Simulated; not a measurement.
**Si3P2: one candidate of a structure search**

Aim: relax a trial structure of Si3P2 and see where it ends.

Computed with an electronic-structure code (DFT PBE, scalar-relativistic, plane waves, PAW, unless a step's input says otherwise).

## Step 1: The starting structure

It takes space group I4/mmm (No. 139, tetragonal). The conventional cell has a = 5.840 Å, b = 5.840 Å, c = 5.869 Å, α = 90.00°, β = 90.00°, γ = 90.00°. Si (site symmetry 4/mmm) is surrounded by 2 Si at 1.75 Å. Around P (site symmetry -4m2) lie 8 Si at 2.93 to 3.27 Å and 2 P at 2.93 Å.

Structure file:

```cif
data_structure
_symmetry_space_group_name_H-M 'P 1'
_symmetry_Int_Tables_number 1
_cell_length_a 5.0663
_cell_length_b 5.0663
_cell_length_c 5.0663
_cell_angle_alpha 109.605
_cell_angle_beta 109.605
_cell_angle_gamma 109.203
_cell_volume 100.10
loop_
_atom_site_label
_atom_site_type_symbol
_atom_site_fract_x
_atom_site_fract_y
_atom_site_fract_z
_atom_site_occupancy
Si1 Si 0.00000 0.00000 0.00000 1
Si2 Si 0.29886 0.29886 0.00000 1
Si3 Si 0.70114 0.70114 0.00000 1
P1 P 0.75000 0.25000 0.50000 1
P2 P 0.25000 0.75000 0.50000 1
```

The cell is invented: random cell by space group and Wyckoff sites (I4/mmm, No. 139). Its size is a rough estimate.

## Step 2: The guess as it stands, on a coarse mesh

Contents of input.yaml:

```yaml
crystal:
  lattice:
    - [-2.92016055, 2.92016055, 2.93468038]
    - [2.92016055, -2.92016055, 2.93468038]
    - [2.92016055, 2.92016055, -2.93468038]
  atoms:
    - { symbol: Si, position: [0.0, 0.0, 0.0] }
    - { symbol: Si, position: [0.29886369, 0.29886369, 0.0] }
    - { symbol: Si, position: [0.70113631, 0.70113631, 0.0] }
    - { symbol: P, position: [0.75, 0.25, 0.5] }
    - { symbol: P, position: [0.25, 0.75, 0.5] }
basis:
  ecutwfc: 420
kpoints:
  mp_grid: { grid: [4, 4, 4] }
hamiltonian:
  xc: pbe
scf:
  occupations: { method: gaussian, width: 0.1 }
  lower_state_search: "off"
output:
  forces: true
  stress: true
  eigenvalues: true
```

The run is started by

```
> dft run input.yaml --threads 1 --pin off --max-ram 2560MiB --backend cpu --events-out ev --progress --plain --runs-dir out
```

The program printed, shortened:

```text
Warning: RAYON_NUM_THREADS=1 ignored (pool sized by the plan → 1); use --threads N
[...]
Pseudopotentials: kind: paw
Pseudopotential: Si, paw, valence charge 4, recommended cutoff 420 eV (normal), Si.paw
Pseudopotential: P, paw, valence charge 5, recommended cutoff 420 eV (normal), P.paw
Functional definition: PBE
[...]
Crystal: 5 atoms, lattice volume = 100.100 Å³
Basis set: ecut = 420 eV, 1961 PW (Γ), exchange–correlation on 72×72×72 points (8 copies of the dense FFT grid, shifted against one another)
Bands: 16, of which v1, the nominal top of the filled ones, is band 11 counted from 1 (10 counted from 0)
Symmetry: 16 space group operations
Space group: I4/mmm (ITA 139), of the structure as read, at distance tolerance 4.6e-5 Å
[...]
Entropy (-TS):   -0.027683 eV (-5.537 meV/atom)
Fermi energy:    6.433820 eV
[...]
--- Forces (eV/Å), atoms counted from 1 ---
  atom   1  Si    -0.00000000     0.00000000    -0.00000000
  atom   2  Si     0.00000000    -0.00000000    16.03191752
  atom   3  Si     0.00000000    -0.00000000   -16.03191752
  atom   4  P      0.00000000     0.00000000     0.00000000
  atom   5  P     -0.00000000     0.00000000     0.00000000
[...]
--- Stress (GPa, compression-positive) ---
      -13.270671      -0.000000      -0.000000
       -0.000000     -13.270671      -0.000000
        0.000000       0.000000      82.176481
  P = ⅓ Tr σ = 18.5450 GPa (185.450 kbar)
--- Band table (eV; the first three rows and the last of 13) ---
  k-point 0: bands = ["-6.6565", "-2.3598", "-1.7347", "-1.5548", "0.3290", "2.3612", "2.3612", "3.0782", "3.1319", "3.1319", "6.2775", "6.2775", "8.3631", "8.3911", "8.7942", "8.7942"]
[...]
```

It took 0.7 s on 1 thread of AMD EPYC 9R45 (Zen 5), shared host; peak memory 0.39 GiB.

From the probe: pressure 18.5 GPa, largest force 16.03 eV/Å, gap on this mesh none (metal). A cheap, loose relaxation comes first.

## Step 3: A loose first relaxation

input.yaml, as its differences from that of step 2:

```diff
@@ -24 +24,6 @@
   eigenvalues: true
+relax:
+  adjacent_minimum: "off"
+  f_tol: 0.04
+  max_steps: 70
+  cell: { stress_tol: 0.4 }
```

The run is started by

```
> dft run input.yaml --threads 1 --pin off --max-ram 2560MiB --backend cpu --events-out ev --progress --plain --runs-dir out
```

The program printed:

```text
Warning: RAYON_NUM_THREADS=1 ignored (pool sized by the plan → 1); use --threads N
Engine: dft, x86_64-unknown-linux-gnu
[... 4 set-up lines as earlier in the session ...]
  parameter kappa = 0.804
  parameter beta = 0.06672455060314922
  exchange = pbe_x(kappa = kappa, mu = beta*pi^2/3)
  correlation = pbe_c(beta = beta)
Crystal: 5 atoms, lattice volume = 100.100 Å³
Basis set: ecut = 420 eV, 1961 PW (Γ), exchange–correlation on 72×72×72 points (8 copies of the dense FFT grid, shifted against one another)
Bands: 16, of which v1, the nominal top of the filled ones, is band 11 counted from 1 (10 counted from 0)
[... 2 set-up lines as earlier in the session ...]
k-points: 13 of 64
Non-local potential: Si, projectors of the file, l = 0: 2, l = 1: 2, l = 2: 2
Non-local potential: P, projectors of the file, l = 0: 2, l = 1: 2, l = 2: 2
PAW form: soft (Blöchl's): semilocal exchange-correlation on the pseudo side does not see the compensation charge
PAW one-centre angular grid: Si, 110 points (default); XC on 64 Gauss nodes
PAW one-centre angular grid: P, 110 points (default); XC on 64 Gauss nodes
Initial density: superposition of atomic densities (neutral atoms: chi_scale 0, normalization atom), corrected by the library's trained network
Initial wavefunctions: pseudopotential atomic-orbital guess
Functional: x = pbe(κ = 0.804, μ = 0.2195149727645171), c = pbe(β = 0.06672455060314922)
SCF iter   1: F=—  HF=-3408.194260 eV  |F-HF|=—  |Δ(HF+E_count)|=         —  Δρ=4.07e-3  dr2=4.06e-2  ethr=1.77e-3  ⟨swp⟩=7.8  Hψ=1523  notcnv=0
preconditioner: auto → Kerker (q_TF=auto, 2.119 Å⁻¹)  [metal: Δε(μ)=0.044 eV  Ē_g=7.242 eV  σ=0.100 eV  W_gap=0.25  n_scr=12 (ndim 8)  ℏωp=17.4 eV  f_vac=0.000  D(μ)=5.53/eV (n_scr^D=54)]
SCF iter   2: F=—  HF=-3408.189417 eV  |F-HF|=—  |Δ(HF+E_count)|=   4.84e-3  Δρ=2.33e-3  dr2=1.33e-2  ethr=1.85e-4  ⟨swp⟩=1.5  Hψ=331  notcnv=0
SCF iter   3: F=—  HF=-3408.187006 eV  |F-HF|=—  |Δ(HF+E_count)|=   2.41e-3  Δρ=2.90e-4  dr2=1.13e-4  ethr=6.04e-5  ⟨swp⟩=2.1  Hψ=303  notcnv=0
SCF iter   4: F=—  HF=-3408.187037 eV  |F-HF|=—  |Δ(HF+E_count)|=   3.14e-5  Δρ=1.01e-4  dr2=1.08e-5  ethr=5.14e-7  ⟨swp⟩=2.3  Hψ=362  notcnv=0
SCF iter   5: F=—  HF=-3408.187031 eV  |F-HF|=—  |Δ(HF+E_count)|=   6.40e-6  Δρ=2.41e-5  dr2=9.04e-7  ethr=4.90e-8  ⟨swp⟩=2.2  Hψ=327  notcnv=0
SCF iter   6: F=-3408.187031 eV  HF=-3408.187031 eV  |F-HF|=1.00e-8  |Δ(HF+E_count)|=   6.28e-7  Δρ=5.89e-6  dr2=4.40e-8  ethr=4.55e-10  ⟨swp⟩=9.2  Hψ=1318  notcnv=0
SCF 1 converged in 6 iterations: F = -3408.187031 eV  dr2 = 4.40e-8
relax step   1: F+E_penalty+E_count = -3408.18703136 eV  Δ(F+E_penalty+E_count) = +0.000e0 eV  max|allowed force component| = 1.603e1 eV/Å  Δτ_max = 0.0000 Å  P = +18.545 GPa  Ω = 100.100 Å³  (6 SCF iters, dr2 threshold 1.00e-7 eV, accepted)
Crystal: 5 atoms, lattice volume = 98.870 Å³
Basis set: ecut = 420 eV, 1947 PW (Γ), exchange–correlation on 72×72×72 points (8 copies of the dense FFT grid, shifted against one another)
Initial density: handed on by an earlier stage of this run
Initial wavefunctions: those handed on with the density
SCF iter   1: F=—  HF=-3413.302463 eV  |F-HF|=—  |Δ(HF+E_count)|=         —  Δρ=2.13e-2  dr2=9.86e-1  ethr=3.10e-3  ⟨swp⟩=8.5  Hψ=1448  notcnv=0
preconditioner: auto → none  [insulator: Δε(μ)=0.165 eV  Ē_g=7.181 eV  σ=0.100 eV  W_gap=0.55  n_scr=14 (ndim 8)  ℏωp=17.5 eV  f_vac=0.000  D(μ)=1.45/eV (n_scr^D=12)  ε∞_Penn≈7.0]
SCF iter   2: F=—  HF=-3413.009511 eV  |F-HF|=—  |Δ(HF+E_count)|=   2.93e-1  Δρ=6.04e-3  dr2=3.85e-2  ethr=3.10e-3  ⟨swp⟩=3.5  Hψ=494  notcnv=0  defer=8
SCF iter   3: F=—  HF=-3412.997988 eV  |F-HF|=—  |Δ(HF+E_count)|=   1.15e-2  Δρ=2.31e-3  dr2=3.49e-3  ethr=1.75e-4  ⟨swp⟩=2.8  Hψ=348  notcnv=0  defer=8
SCF iter   4: F=—  HF=-3412.996967 eV  |F-HF|=—  |Δ(HF+E_count)|=   1.02e-3  Δρ=3.60e-4  dr2=6.24e-5  ethr=1.59e-5  ⟨swp⟩=2.8  Hψ=354  notcnv=0  defer=8
SCF iter   5: F=—  HF=-3412.996999 eV  |F-HF|=—  |Δ(HF+E_count)|=   3.21e-5  Δρ=3.57e-5  dr2=1.45e-6  ethr=2.84e-7  ⟨swp⟩=2.1  Hψ=348  notcnv=0  defer=8
SCF iter   6: F=-3412.996999 eV  HF=-3412.996999 eV  |F-HF|=2.15e-8  |Δ(HF+E_count)|=   2.75e-7  Δρ=7.43e-6  dr2=7.02e-8  ethr=2.27e-9  ⟨swp⟩=10.2  Hψ=1261  notcnv=0
SCF 2 converged in 6 iterations: F = -3412.996999 eV  dr2 = 7.02e-8
relax step   2: F+E_penalty+E_count = -3412.99699931 eV  Δ(F+E_penalty+E_count) = -4.810e0 eV  max|allowed force component| = 1.885e0 eV/Å  Δτ_max = 0.1542 Å  P = +2.591 GPa  Ω = 98.870 Å³  energy of the carried Pulay correction = +1.702e-4 eV  (6 SCF iters, dr2 threshold 5.00e-7 eV, accepted)
Crystal: 5 atoms, lattice volume = 91.765 Å³
Basis set: ecut = 420 eV, 1795 PW (Γ), exchange–correlation on 72×72×72 points (8 copies of the dense FFT grid, shifted against one another)
iter 1 solved again at ethr=1.93e-4 eV; its pass at ethr=3.10e-3 eV (dr2=4.25e-2 eV) is discarded
SCF iter   1: F=—  HF=-3414.388629 eV  |F-HF|=—  |Δ(HF+E_count)|=         —  Δρ=5.86e-3  dr2=4.35e-2  ethr=1.93e-4  ⟨swp⟩=1.3  Hψ=1729  notcnv=0
preconditioner: auto → none  [insulator: Δε(μ)=0.174 eV  Ē_g=7.446 eV  σ=0.100 eV  W_gap=0.60  n_scr=14 (ndim 8)  ℏωp=18.2 eV  f_vac=0.000  D(μ)=2.04/eV (n_scr^D=14)  ε∞_Penn≈7.0]
SCF iter   2: F=—  HF=-3414.376584 eV  |F-HF|=—  |Δ(HF+E_count)|=   1.20e-2  Δρ=1.97e-3  dr2=2.60e-3  ethr=1.93e-4  ⟨swp⟩=2.3  Hψ=332  notcnv=0
SCF iter   3: F=—  HF=-3414.376158 eV  |F-HF|=—  |Δ(HF+E_count)|=   4.26e-4  Δρ=6.49e-4  dr2=2.45e-4  ethr=1.18e-5  ⟨swp⟩=2.3  Hψ=357  notcnv=0
SCF iter   4: F=—  HF=-3414.376157 eV  |F-HF|=—  |Δ(HF+E_count)|=   8.25e-7  Δρ=1.07e-4  dr2=7.31e-6  ethr=1.11e-6  ⟨swp⟩=2.2  Hψ=358  notcnv=0
iter 5 did not close the SCF: its close was put off for the readings that it lacked (scf_convergence_deferred on its scf_iter line)
SCF iter   5: F=-3414.376160 eV  HF=-3414.376160 eV  |F-HF|=4.13e-9  |Δ(HF+E_count)|=   2.34e-6  Δρ=6.55e-6  dr2=3.85e-8  ethr=3.32e-8  ⟨swp⟩=2.7  Hψ=353  notcnv=0
SCF iter   6: F=-3414.376160 eV  HF=-3414.376160 eV  |F-HF|=5.28e-10  |Δ(HF+E_count)|=   4.22e-9  Δρ=8.79e-7  dr2=1.10e-9  ethr=1.75e-10  ⟨swp⟩=4.3  Hψ=1044  notcnv=0
SCF 3 converged in 6 iterations: F = -3414.376160 eV  dr2 = 1.10e-9
relax step   3: F+E_penalty+E_count = -3414.37615962 eV  Δ(F+E_penalty+E_count) = -1.379e0 eV  max|allowed force component| = 4.011e-1 eV/Å  Δτ_max = 0.0223 Å  P = +0.774 GPa  Ω = 91.765 Å³  energy of the carried Pulay correction = +1.196e-3 eV  (6 SCF iters, dr2 threshold 5.00e-7 eV, accepted)
[... from here on, the SCF cycles and remarks between the steps are left out ...]
relax step   4: F+E_penalty+E_count = -3415.57440849 eV  Δ(F+E_penalty+E_count) = -1.198e0 eV  max|allowed force component| = 9.790e-2 eV/Å  Δτ_max = 0.0046 Å  P = +0.004 GPa  Ω = 85.592 Å³  energy of the carried Pulay correction = +2.151e-3 eV  (6 SCF iters, dr2 threshold 5.00e-7 eV, accepted)
relax step   5: F+E_penalty+E_count = -3416.24969717 eV  Δ(F+E_penalty+E_count) = -6.753e-1 eV  max|allowed force component| = 6.830e-1 eV/Å  Δτ_max = 0.0010 Å  P = +3.927 GPa  Ω = 79.371 Å³  energy of the carried Pulay correction = +3.180e-3 eV  (6 SCF iters, dr2 threshold 5.00e-7 eV, accepted)
relax step   6: F+E_penalty+E_count = -3416.56758618 eV  Δ(F+E_penalty+E_count) = -3.179e-1 eV  max|allowed force component| = 7.572e-1 eV/Å  Δτ_max = 0.0144 Å  P = -0.008 GPa  Ω = 80.801 Å³  energy of the carried Pulay correction = +2.937e-3 eV  (6 SCF iters, dr2 threshold 5.00e-7 eV, accepted)
relax step   7: F+E_penalty+E_count = -3416.90866850 eV  Δ(F+E_penalty+E_count) = -3.411e-1 eV  max|allowed force component| = 1.152e0 eV/Å  Δτ_max = 0.0380 Å  P = +3.081 GPa  Ω = 78.091 Å³  energy of the carried Pulay correction = +3.401e-3 eV  (5 SCF iters, dr2 threshold 5.00e-7 eV, accepted)
relax step   8: F+E_penalty+E_count = -3417.08289616 eV  Δ(F+E_penalty+E_count) = -1.742e-1 eV  max|allowed force component| = 1.129e-2 eV/Å  Δτ_max = 0.0669 Å  P = +2.827 GPa  Ω = 78.406 Å³  energy of the carried Pulay correction = +3.346e-3 eV  (6 SCF iters, dr2 threshold 5.00e-7 eV, accepted)
relax step   9: F+E_penalty+E_count = -3417.09887913 eV  Δ(F+E_penalty+E_count) = -1.598e-2 eV  max|allowed force component| = 1.289e-1 eV/Å  Δτ_max = 0.0021 Å  P = -0.160 GPa  Ω = 80.529 Å³  energy of the carried Pulay correction = +2.983e-3 eV  (6 SCF iters, dr2 threshold 5.00e-7 eV, accepted)
relax step  10: F+E_penalty+E_count = -3417.09978332 eV  Δ(F+E_penalty+E_count) = -9.042e-4 eV  max|allowed force component| = 5.424e-2 eV/Å  Δτ_max = 0.0042 Å  P = -0.036 GPa  Ω = 80.444 Å³  energy of the carried Pulay correction = +2.997e-3 eV  (6 SCF iters, dr2 threshold 5.00e-7 eV, accepted)
relax step  11: F+E_penalty+E_count = -3417.09991088 eV  Δ(F+E_penalty+E_count) = -1.276e-4 eV  max|allowed force component| = 3.962e-3 eV/Å  Δτ_max = 0.0015 Å  P = +0.004 GPa  Ω = 80.412 Å³  energy of the carried Pulay correction = +3.003e-3 eV  (6 SCF iters, dr2 threshold 1.84e-7 eV, accepted)
relax step  12: F+E_penalty+E_count = -3417.16651599 eV  Δ(F+E_penalty+E_count) = -6.661e-2 eV  max|allowed force component| = 1.970e-2 eV/Å  Δτ_max = 0.0000 Å  P = +0.600 GPa  Ω = 80.412 Å³  stress off target by 1.78e0 GPa  SCF on the basis re-selected at this cell (its energy is not comparable with the rows above)  (6 SCF iters)
relax step  13: F+E_penalty+E_count = -3417.17081226 eV  Δ(F+E_penalty+E_count) = -4.296e-3 eV  max|allowed force component| = 2.987e-3 eV/Å  Δτ_max = 0.0025 Å  P = +0.058 GPa  Ω = 80.857 Å³  energy of the carried Pulay correction = -6.719e-5 eV  (4 SCF iters, dr2 threshold 5.00e-7 eV, accepted)
relax step  14: F+E_penalty+E_count = -3417.17536936 eV  Δ(F+E_penalty+E_count) = -4.557e-3 eV  max|allowed force component| = 1.368e-2 eV/Å  Δτ_max = 0.0051 Å  P = -0.203 GPa  Ω = 81.031 Å³  energy of the carried Pulay correction = -9.758e-5 eV  (4 SCF iters, dr2 threshold 5.00e-7 eV, accepted)
relax step  15: F+E_penalty+E_count = -3417.19149270 eV  Δ(F+E_penalty+E_count) = -1.612e-2 eV  max|allowed force component| = 5.098e-2 eV/Å  Δτ_max = 0.0074 Å  P = -0.399 GPa  Ω = 81.049 Å³  energy of the carried Pulay correction = -1.105e-4 eV  (5 SCF iters, dr2 threshold 5.00e-7 eV, accepted)
relax step  16: F+E_penalty+E_count = -3417.23075225 eV  Δ(F+E_penalty+E_count) = -3.926e-2 eV  max|allowed force component| = 2.800e-2 eV/Å  Δτ_max = 0.0169 Å  P = +0.137 GPa  Ω = 80.278 Å³  energy of the carried Pulay correction = -2.394e-5 eV  (6 SCF iters, dr2 threshold 5.00e-7 eV, accepted)
iter 1 solved again at ethr=1.18e-7 eV; its pass at ethr=3.10e-3 eV (dr2=2.59e-5 eV) is discarded
SCF iter   1: F=—  HF=-3417.231309 eV  |F-HF|=—  |Δ(HF+E_count)|=         —  Δρ=5.59e-5  dr2=2.15e-7  ethr=1.18e-7  ⟨swp⟩=3.5  Hψ=2026  notcnv=0
preconditioner: auto → none  [insulator: Δε(μ)=0.341 eV  Ē_g=8.272 eV  σ=0.100 eV  W_gap=0.76  n_scr=14 (ndim 8)  ℏωp=19.4 eV  f_vac=0.000  D(μ)=3.01/eV (n_scr^D=22)  ε∞_Penn≈6.5]
SCF iter   2: F=—  HF=-3417.231318 eV  |F-HF|=—  |Δ(HF+E_count)|=   9.29e-6  Δρ=2.84e-5  dr2=5.55e-8  ethr=9.76e-10  ⟨swp⟩=2.0  Hψ=342  notcnv=0
iter 3 did not close the SCF: its close was put off for the readings that it lacked (scf_convergence_deferred on its scf_iter line)
SCF iter   3: F=-3417.231319 eV  HF=-3417.231319 eV  |F-HF|=2.62e-10  |Δ(HF+E_count)|=   7.29e-7  Δρ=6.88e-7  dr2=5.28e-10  ethr=2.52e-10  ⟨swp⟩=2.0  Hψ=355  notcnv=0
iter 4 did not close the SCF: its close was put off for the readings that it lacked (scf_convergence_deferred on its scf_iter line)
SCF iter   4: F=-3417.231319 eV  HF=-3417.231319 eV  |F-HF|=2.27e-11  |Δ(HF+E_count)|=  8.23e-11  Δρ=2.55e-7  dr2=2.04e-11  ethr=2.40e-12  ⟨swp⟩=2.2  Hψ=339  notcnv=0
iter 5 did not close the SCF: its close was put off for the readings that it lacked (scf_convergence_deferred on its scf_iter line)
SCF iter   5: F=-3417.231319 eV  HF=-3417.231319 eV  |F-HF|=0.00e0  |Δ(HF+E_count)|=  2.73e-11  Δρ=2.70e-8  dr2=7.53e-13  ethr=1.00e-12  ⟨swp⟩=1.1  Hψ=209  notcnv=0
iter 6 did not close the SCF: its close was put off for the readings that it lacked (scf_convergence_deferred on its scf_iter line)
SCF iter   6: F=-3417.231319 eV  HF=-3417.231319 eV  |F-HF|=0.00e0  |Δ(HF+E_count)|=  4.55e-13  Δρ=9.59e-9  dr2=9.54e-14  ethr=1.00e-12  ⟨swp⟩=1.1  Hψ=209  notcnv=0
SCF iter   7: F=-3417.231319 eV  HF=-3417.231319 eV  |F-HF|=4.55e-13  |Δ(HF+E_count)|=    0.00e0  Δρ=3.19e-9  dr2=5.65e-15  ethr=1.00e-12  ⟨swp⟩=2.8  Hψ=736  notcnv=0
SCF 17 converged in 7 iterations: F = -3417.231319 eV  dr2 = 5.65e-15
relax step  17: F+E_penalty+E_count = -3417.23131862 eV  Δ(F+E_penalty+E_count) = -5.664e-4 eV  max|allowed force component| = 2.768e-2 eV/Å  Δτ_max = 0.0000 Å  P = +0.150 GPa  Ω = 80.278 Å³  stress off target by 3.72e-1 GPa  SCF on the basis re-selected at this cell (its energy is not comparable with the rows above)  (7 SCF iters)
basis re-selected at this cell: Δ(F+E_penalty+E_count) = -5.664e-4 eV, ΔP = +0.013 GPa vs the last step (what re-selecting the basis moved, of the pressure what is left beyond the Pulay correction that the steps carried, after the strain that the cell walked since its last selection, with what the two solves' SCF thresholds leave and, on support functions, any second-order correction that the steps lacked; it is no measure of the basis error at this ecutwfc). This SCF's stress stands 3.72e-1 GPa from its target on what of the cell is left free (relax.cell.stress_tol is 4.00e-1 GPa) and its largest allowed force component is 2.77e-2 eV/Å (relax.f_tol is 4.00e-2 eV/Å): within both
SCF converged after 7 iterations
Free energy (F): -3417.231319 eV
Harris-Foulkes:  -3417.231319 eV  (|F-HF|=4.55e-13)
Internal energy: -3417.216262 eV  (E = F + TS)
E sigma→0 (E₀):  -3417.223790 eV
Entropy (-TS):   -0.015057 eV (-3.011 meV/atom)
Fermi energy:    9.237086 eV
--- Per-component energies (eV) ---
  E_band       = 73.783885
  E_kinetic    = 263.221880
  E_local      = -118.722715  (includes V_loc(G=0)·N_el)
  E_nonlocal   = 143.518751
  E_hartree    = 35.559289
  E_xc         = -290.565811
  E_vxc        = -264.550966  (∫ρ·V_xc dr)
  E_paw        = -2675.161890  (= ΣΔE_a)
  E_vpaw       = -20.801670  (= ΣTr[D̂ρ^β])
  E_aug_tail   = 0.000027  (compensation charges beyond the density's cutoff)
  E_ewald      = -775.065793
  E_smearing   = -0.015057  (= −TS)
  E_closure    = 0.000000  (closes the sum)
  Σ components = -3417.231319   (vs F -3417.231319, Δ=0.00e0)
--- Forces (eV/Å), atoms counted from 1 ---
  atom   1  Si     0.00000000     0.00000000     0.00000000
  atom   2  Si     0.00000000    -0.00000000    -0.02767820
  atom   3  Si     0.00000000     0.00000000     0.02767820
  atom   4  P      0.00000000    -0.00000000     0.00000000
  atom   5  P     -0.00000000     0.00000000     0.00000000
  max |Σ_I F_I| component: 2.78e-17 eV/Å
--- Stress (GPa, compression-positive) ---
        0.371887       0.000000       0.000000
        0.000000       0.371887      -0.000000
        0.000000       0.000000      -0.293793
  P = ⅓ Tr σ = 0.1500 GPa (1.500 kbar)
--- Band table (eV; the first three rows and the last of 13) ---
  k-point 0: bands = ["-5.5645", "0.2505", "2.7963", "2.9697", "2.9697", "3.4353", "4.1437", "4.8527", "6.4840", "6.4840", "6.8652", "7.9062", "7.9062", "9.9534", "11.8188", "15.4347"]
  k-point 1: bands = ["-4.6841", "-1.2697", "0.6226", "1.9253", "2.8407", "4.3298", "4.5534", "4.9984", "6.0443", "7.8620", "8.0945", "9.9127", "10.9911", "11.5026", "11.7250", "12.3865"]
  k-point 2: bands = ["-2.5244", "-2.0656", "-1.5128", "-0.2252", "1.9322", "3.4832", "6.2418", "6.4299", "8.0696", "8.8875", "9.7059", "9.9492", "11.4338", "13.2221", "13.6238", "14.1366"]
  k-point 12: bands = ["-4.7825", "-1.0495", "-0.0634", "1.9894", "2.2740", "2.2740", "7.5407", "7.5407", "8.6490", "8.7150", "9.8964", "10.9599", "10.9736", "11.0327", "11.0327", "12.4401"]
--- Relaxed structure (15 steps of the walk, 15 accepted, 2 SCFs on fresh bases) ---
  F+E_penalty+E_count = -3417.23131862 eV   max|allowed force component| = 2.768e-2 eV/Å   (the final SCF, on the basis selected at the relaxed cell)
  cell:  # Å, volume = 80.2777 Å³
    - [-2.2137254055465663, 2.2137254055465667, 4.095317688336069]
    - [2.2137254055465663, -2.2137254055465667, 4.095317688336069]
    - [2.2137254055465663, 2.2137254055465667, -4.095317688336069]
  atoms:
    - { symbol: Si, position: [-3.657502732071455e-18, -3.657502732071455e-18, -2.790373550113184e-34] }
    - { symbol: Si, position: [0.3555664454177971, 0.3555664454177971, -2.832489533699495e-34] }
    - { symbol: Si, position: [0.6444335545822031, 0.6444335545822031, -1.597254357421346e-34] }
    - { symbol: P, position: [0.75, 0.2500000000000001, 0.5] }
    - { symbol: P, position: [0.2500000000000001, 0.7500000000000002, 0.5000000000000001] }
```

Run time: 11 s. Hardware: 1 thread of AMD EPYC 9R45 (Zen 5), shared host; peak memory 0.41 GiB.

Relaxation path:

```csv
step,energy from step 1 (eV/cell),largest force component (eV/Å),pressure (GPa),volume (Å³)
1,0.0000,16.0319,18.55,100.10
2,-4.8100,1.8846,2.59,98.87
3,-6.1891,0.4011,0.77,91.76
4,-7.3874,0.0979,0.00,85.59
5,-8.0627,0.6830,3.93,79.37
6,-8.3806,0.7572,-0.01,80.80
7,-8.7216,1.1524,3.08,78.09
8,-8.8959,0.0113,2.83,78.41
9,-8.9118,0.1289,-0.16,80.53
10,-8.9128,0.0542,-0.04,80.44
11,-8.9129,0.0040,0.00,80.41
12,-8.9795,0.0197,0.60,80.41
13,-8.9838,0.0030,0.06,80.86
14,-8.9883,0.0137,-0.20,81.03
15,-9.0045,0.0510,-0.40,81.05
16,-9.0437,0.0280,0.14,80.28
17,-9.0443,0.0277,0.15,80.28
```

Step 1 is the start. Steps 12, 17 each repeat the geometry before them on a plane-wave basis chosen anew, so the energy can jump there without any move.

Lengths and angles in the start's conventional setting:

|  | before | after | change |
| --- | --- | --- | --- |
| a (Å) | 5.840 | 4.427 | -24.2 % |
| b (Å) | 5.840 | 4.427 | -24.2 % |
| c (Å) | 5.869 | 8.191 | +39.5 % |
| volume (Å³/atom) | 20.02 | 16.06 | -19.8 % |
| shortest distance (Å) | 1.754 | 2.366 | +34.9 % |
| space group (0.01 Å) | I4/mmm | I4/mmm | same |

The run keeps the 16 symmetry operations of the start, so it could not have lowered the symmetry.

(Part 1 of 3 ends here.)
